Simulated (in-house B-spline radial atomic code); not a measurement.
# Tl⁷¹⁺: excited configurations in jj coupling

How much energy does it take to promote electrons of Tl⁷¹⁺ to other shells? Each configuration is solved by itself and compared with the reference.

The numbers are computed with in-house B-spline radial atomic code version 1 (Dirac-Hartree-Fock, average of configuration, Fermi nucleus, basis-set limit), except any that are marked as measured or tabulated.

**1. The system**

```
element       : thallium (Z = 81)
charge        : +71
electrons     : 10
configuration : 1s2 2s2 2p6
Hamiltonian   : Dirac-Coulomb
nucleus       : Fermi, rms radius 5.476 fm
```

Settings of the run:

```ini
Z = 81
electrons = 10.0
configuration = 1s2 2s2 2p6
hamiltonian = dirac
method = hf
spin_polarised = False
nucleus = fermi
rms_radius = 5.4759
mass_number = 205
atomic_mass = 204.974427318
speed_of_light = 137.035999084
```

This reference run was done before. Its total energy is -13557.924020 hartree, and its levels are (the highest eight at most):

```
orbital  occupation  energy (eV)  <r> (bohr)
  1s1/2           2     -92867.1     0.01630
  2s1/2           2     -21803.1     0.06698
  2p1/2           2     -21249.6     0.05500
  2p3/2           4     -19107.1     0.06336
```

**2. 1s2 2s2 2p-1 2p+4 5g-1**

In configurations, a minus sign after the shell means j = l − 1/2 and a plus sign j = l + 1/2; the count of electrons follows.

Settings: those of step 1 with these lines changed.

```diff
@@ -2,3 +2,3 @@
 electrons = 10.0
-configuration = 1s2 2s2 2p6
+configuration = 1s2 2s2 2p-1 2p+4 5g-1
 hamiltonian = dirac
```

The program writes no log. Results of the run, from its result record (rounded, main fields):

```text
status: converged
scf [iteration, energy, orbital gradient]:
  - [1, -12858.5465601, 8.87]
  - [2, -12881.4370444, 0.212]
  - [3, -12881.4472943, 0.103]
  - [4, -12881.4497352, 0.0503]
  - [5, -12881.4504976, 0.00127]
  - [6, -12881.450498, 1.23e-06]
  - [7, -12881.450498, 1.57e-08]
energy [hartree]: {"total": -12881.450498, "kinetic": 15428.0819579, "nuclear": -28950.8600961, "coulomb": 771.472100194, "exact_exchange": -130.144460024}
breit [hartree]: {"gaunt": 16.88521, "retardation": -1.421761, "frequency_dependence": -0.4331019}
qed [hartree]: {"self_energy": 18.92289, "uehling": -4.003315, "wichmann_kroll": 0.1809322}
recoil [hartree]: 0.02701103
total_with_corrections [hartree]: -12851.2926348
orbitals [hartree, bohr; first row names the columns]:
  - ["name", "occ", "eps", "<r>"]
  - ["1s1/2", 2.0, -3431.7162, 0.016289]
  - ["2s1/2", 2.0, -811.56826, 0.066675]
  - ["2p1/2", 1.0, -794.36662, 0.054631]
  - ["2p3/2", 4.0, -713.73151, 0.06294]
  - ["5g7/2", 1.0, -104.26134, 0.3782]
sum_r [bohr^k]: {"-1": 357.4701, "1": 0.850518, "2": 0.1904702}
energy_minus_base [hartree]: 676.473522
energy_minus_base_with_corrections [hartree]: 674.314655
```

Run time: 0.42 s. Hardware: 1 thread, shared host.

energy_minus_base is the energy less that of the reference run.

**3. Run with 1s2 2s2 2p-2 2p+3 3d-1**

Settings: those of step 2 with these lines changed.

```diff
@@ -2,3 +2,3 @@
 electrons = 10.0
-configuration = 1s2 2s2 2p-1 2p+4 5g-1
+configuration = 1s2 2s2 2p-2 2p+3 3d-1
 hamiltonian = dirac
```

Main fields:

```text
status: converged
scf [iteration, energy, orbital gradient]:
  - [1, -13131.4902548, 10.5]
  - [2, -13154.7714788, 0.22]
  - [3, -13154.7847496, 0.106]
  - [4, -13154.7878842, 0.0513]
  - [5, -13154.7888531, 0.00182]
  - [6, -13154.7888538, 1.04e-05]
  - [7, -13154.7888538, 3.18e-08]
energy [hartree]: {"total": -13154.7888539, "kinetic": 15915.3754626, "nuclear": -29770.6031769, "coulomb": 834.3184949, "exact_exchange": -133.879634378}
breit [hartree]: {"gaunt": 17.99629, "retardation": -1.468595, "frequency_dependence": -0.3181211}
qed [hartree]: {"self_energy": 18.86015, "uehling": -4.027919, "wichmann_kroll": 0.1822287}
recoil [hartree]: 0.0264081
total_with_corrections [hartree]: -13123.5384127
orbitals [hartree, bohr; first row names the columns]:
  - ["name", "occ", "eps", "<r>"]
  - ["1s1/2", 2.0, -3422.7374, 0.016295]
  - ["2s1/2", 2.0, -805.69085, 0.066786]
  - ["2p1/2", 2.0, -787.46393, 0.054789]
  - ["2p3/2", 3.0, -707.87863, 0.063076]
  - ["3d3/2", 1.0, -298.9298, 0.13752]
sum_r [bohr^k]: {"-1": 367.5906, "1": 0.6024916, "2": 0.05514798}
energy_minus_base [hartree]: 403.135166
energy_minus_base_with_corrections [hartree]: 402.068877
```

Wall time 0.36 s (1 thread, shared host).

**4. Configuration 1s2 2s2 2p-2 2p+3 4s1**

Settings: those of step 3 with these lines changed.

```diff
@@ -2,3 +2,3 @@
 electrons = 10.0
-configuration = 1s2 2s2 2p-2 2p+3 3d-1
+configuration = 1s2 2s2 2p-2 2p+3 4s1
 hamiltonian = dirac
```

Main fields:

```text
status: converged
scf [iteration, energy, orbital gradient]:
  - [1, -13013.9798117, 10.5]
  - [2, -13037.4446938, 0.245]
  - [3, -13037.4567579, 0.12]
  - [4, -13037.459622, 0.0585]
  - [5, -13037.460513, 0.0017]
  - [6, -13037.4605136, 9.5e-06]
  - [7, -13037.4605136, 1.63e-08]
energy [hartree]: {"total": -13037.4605136, "kinetic": 15816.0434427, "nuclear": -29520.1644185, "coulomb": 799.664601075, "exact_exchange": -133.004138886}
breit [hartree]: {"gaunt": 17.85326, "retardation": -1.435646, "frequency_dependence": -0.3167404}
qed [hartree]: {"self_energy": 19.00584, "uehling": -4.057052, "wichmann_kroll": 0.1834958}
recoil [hartree]: 0.02669696
total_with_corrections [hartree]: -13006.2006612
orbitals [hartree, bohr; first row names the columns]:
  - ["name", "occ", "eps", "<r>"]
  - ["1s1/2", 2.0, -3426.5291, 0.016295]
  - ["2s1/2", 2.0, -809.46069, 0.066734]
  - ["2p1/2", 2.0, -791.07831, 0.054736]
  - ["2p3/2", 3.0, -711.68943, 0.063028]
  - ["4s1/2", 1.0, -181.59566, 0.29627]
sum_r [bohr^k]: {"-1": 364.4991, "1": 0.7608867, "2": 0.1324675}
energy_minus_base [hartree]: 520.463506
energy_minus_base_with_corrections [hartree]: 519.406629
```

Run time: 0.32 s. Hardware: 1 thread, shared host.

**5. Run with 1s2 2s1 2p6 3d-1**

Settings: those of step 4 with these lines changed.

```diff
@@ -2,3 +2,3 @@
 electrons = 10.0
-configuration = 1s2 2s2 2p-2 2p+3 4s1
+configuration = 1s2 2s1 2p6 3d-1
 hamiltonian = dirac
```

Main fields:

```text
status: converged
scf [iteration, energy, orbital gradient]:
  - [1, -13031.2018137, 11.9]
  - [2, -13055.5516856, 0.354]
  - [3, -13055.5679536, 0.172]
  - [4, -13055.5717772, 0.0837]
  - [5, -13055.5729509, 0.00229]
  - [6, -13055.572952, 5.74e-06]
  - [7, -13055.572952, 8.98e-08]
energy [hartree]: {"total": -13055.572952, "kinetic": 15603.4536995, "nuclear": -29366.1498839, "coulomb": 837.976691321, "exact_exchange": -130.853458813}
breit [hartree]: {"gaunt": 18.15954, "retardation": -1.595591, "frequency_dependence": -0.4443615}
qed [hartree]: {"self_energy": 17.77426, "uehling": -3.772678, "wichmann_kroll": 0.1711143}
recoil [hartree]: 0.0248146
total_with_corrections [hartree]: -13025.2558602
orbitals [hartree, bohr; first row names the columns]:
  - ["name", "occ", "eps", "<r>"]
  - ["1s1/2", 2.0, -3422.2297, 0.016302]
  - ["2s1/2", 1.0, -806.73521, 0.066766]
  - ["2p1/2", 2.0, -786.23979, 0.054806]
  - ["2p3/2", 4.0, -706.49366, 0.063116]
  - ["3d3/2", 1.0, -298.80081, 0.13761]
sum_r [bohr^k]: {"-1": 362.5938, "1": 0.5990541, "2": 0.0546962}
energy_minus_base [hartree]: 502.351068
energy_minus_base_with_corrections [hartree]: 500.35143
```

Run time: 0.37 s. Hardware: 1 thread, shared host.

**6. Run with 1s2 2s1 2p6 6p+1**

Settings: those of step 5 with these lines changed.

```diff
@@ -2,3 +2,3 @@
 electrons = 10.0
-configuration = 1s2 2s1 2p6 3d-1
+configuration = 1s2 2s1 2p6 6p+1
 hamiltonian = dirac
```

Main fields:

```text
status: converged
scf [iteration, energy, orbital gradient]:
  - [1, -12806.6051162, 11.9]
  - [2, -12831.2929894, 0.357]
  - [3, -12831.3081681, 0.174]
  - [4, -12831.3117531, 0.0844]
  - [5, -12831.3128604, 0.00234]
  - [6, -12831.3128613, 8.98e-06]
  - [7, -12831.3128613, 1.75e-08]
energy [hartree]: {"total": -12831.3128613, "kinetic": 15367.7926058, "nuclear": -28851.171924, "coulomb": 781.619454564, "exact_exchange": -129.552997591}
breit [hartree]: {"gaunt": 17.92652, "retardation": -1.555181, "frequency_dependence": -0.4481294}
qed [hartree]: {"self_energy": 17.78475, "uehling": -3.773241, "wichmann_kroll": 0.1711428}
recoil [hartree]: 0.02481584
total_with_corrections [hartree]: -12801.1821872
orbitals [hartree, bohr; first row names the columns]:
  - ["name", "occ", "eps", "<r>"]
  - ["1s1/2", 2.0, -3428.6383, 0.016302]
  - ["2s1/2", 1.0, -812.70625, 0.066708]
  - ["2p1/2", 2.0, -792.17869, 0.054739]
  - ["2p3/2", 4.0, -712.59294, 0.063049]
  - ["6p3/2", 1.0, -74.534418, 0.70948]
sum_r [bohr^k]: {"-1": 356.2361, "1": 1.170463, "2": 0.5981162}
energy_minus_base [hartree]: 726.611159
energy_minus_base_with_corrections [hartree]: 724.425103
```

It took 0.4 s on 1 thread, shared host.

Radial density 4πr²n(r) and radial functions P(r) = rR(r):

```
r (bohr)      4πr²n    2s1/2    6p3/2
 0.00144      18.14   1.0731   0.0064
 0.00213      30.58   1.3779   0.0131
 0.00316      49.04   1.7117   0.0267
 0.00468      72.59   2.0096   0.0530
 0.00692      95.99   2.1501   0.1016
  0.0102      109.1   1.9395   0.1848
  0.0152      104.3   1.1108   0.3163
  0.0224      92.76  -0.4168   0.4714
  0.0332      98.53  -2.3918   0.5649
  0.0492      109.1  -3.8292   0.3979
  0.0728      76.32  -3.6424  -0.1715
   0.108      22.84  -2.0055  -0.7120
   0.160      1.821  -0.5380  -0.1179
   0.236     0.8052  -0.0535   0.8839
   0.349     0.2354  -0.0012  -0.4833
   0.517     0.2371   0.0000  -0.4843
   0.766      2.479   0.0000   1.5743
    1.13     0.2175   0.0000   0.4662
    1.68  8.740e-05   0.0000   0.0093
    2.48  3.022e-12   0.0000   0.0000
```

Clear maxima of the radial density (full grid of the record): 0.010, 0.049, 0.24, 0.42, 0.77 bohr.

X-ray form factor of the spherical density:

```
sinθ/λ (1/Å)  f (electrons)
           0         10.000
         0.1          9.957
         0.2          9.834
         0.3          9.655
         0.4          9.447
         0.6          9.067
         0.8          8.844
           1          8.764
         1.4          8.621
         1.8          8.279
         2.5          7.680
           4          6.090
           6          4.115
```

**7. All configurations in order**

| net move | configuration | energy above the reference (eV) | with Breit, QED, recoil (eV) | largest <r> (bohr) |
| --- | --- | --- | --- | --- |
| 2p3/2 → 3d3/2 | 1s2 2s2 2p-2 2p+3 3d-1 | 10969.9 | 10940.9 | 0.138 |
| 2s → 3d3/2 | 1s2 2s1 2p6 3d-1 | 13669.7 | 13615.3 | 0.138 |
| 2p3/2 → 4s | 1s2 2s2 2p-2 2p+3 4s1 | 14162.5 | 14133.8 | 0.296 |
| 2p1/2 → 5g7/2 | 1s2 2s2 2p-1 2p+4 5g-1 | 18407.8 | 18349.0 | 0.378 |
| 2s → 6p3/2 | 1s2 2s1 2p6 6p+1 | 19772.1 | 19712.6 | 0.709 |

What this shows: At the bottom stands 2p3/2 → 3d3/2 (10969.9 eV), at the top 2s → 6p3/2 (19772.1 eV). 1 of them lies more than 2 % above the ionisation threshold that Koopmans' theorem gives (19107.1 eV), where such states can decay by emitting an electron. These are averages over configurations, without correlation, not spectroscopic levels.
